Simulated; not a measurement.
# MnSe: the cost of one run

Computed with an electronic-structure code (DFT PBE, scalar-relativistic, plane waves, PAW, unless a step's input says otherwise).

The COD entry's cell or inner coordinates are ideal or old and differ from later refinements, so a difference from it is no clean test against experiment.

## (1) The system as given

The structure is cubic, space group Fm-3m (No. 225). Conventional cell: a = 5.440 Å, b = 5.440 Å, c = 5.440 Å, α = 90.00°, β = 90.00°, γ = 90.00°. Mn (site symmetry m-3m) is surrounded by 6 Se at 2.72 Å. Se (site symmetry m-3m) has 6 Mn at 2.72 Å as nearest neighbours.

As a file:

```cif
data_structure
_symmetry_space_group_name_H-M 'P 1'
_symmetry_Int_Tables_number 1
_cell_length_a 3.8467
_cell_length_b 3.8467
_cell_length_c 3.8467
_cell_angle_alpha 60.000
_cell_angle_beta 60.000
_cell_angle_gamma 60.000
_cell_volume 40.25
loop_
_atom_site_label
_atom_site_type_symbol
_atom_site_fract_x
_atom_site_fract_y
_atom_site_fract_z
_atom_site_occupancy
Mn1 Mn 0.00000 0.00000 0.00000 1
Se1 Se 0.50000 0.50000 0.50000 1
```

The moments start at Mn 5.00 μB.

## (2) First run, at the start cell

File input.yaml:

```yaml
crystal:
  lattice:
    - [0.0, 2.72, 2.72]
    - [2.72, 0.0, 2.72]
    - [2.72, 2.72, 0.0]
  atoms:
    - { symbol: Mn, position: [0.0, 0.0, 0.0], spin: 5.0 }
    - { symbol: Se, position: [0.5, 0.5, 0.5] }
basis:
  ecutwfc: 420
  ecutrho_ratio: 4
kpoints:
  mp_grid: { grid: [12, 12, 12] }
hamiltonian:
  xc: pbe
scf:
  occupations: { method: gaussian, width: 0.05 }
output:
  forces: true
  stress: true
  eigenvalues: true
  populations: true
magnetization:
  spin_polarized: true
```

Started as:

```sh
> dft run input.yaml --threads 2 --pin off --max-ram 5120MiB --backend cpu --events-out ev --progress --plain --runs-dir out
```

Q: Estimate wall time and peak memory on 2 threads of AMD EPYC (Zen 3), shared host.

About 17 s, with a peak of 0.44 GiB.
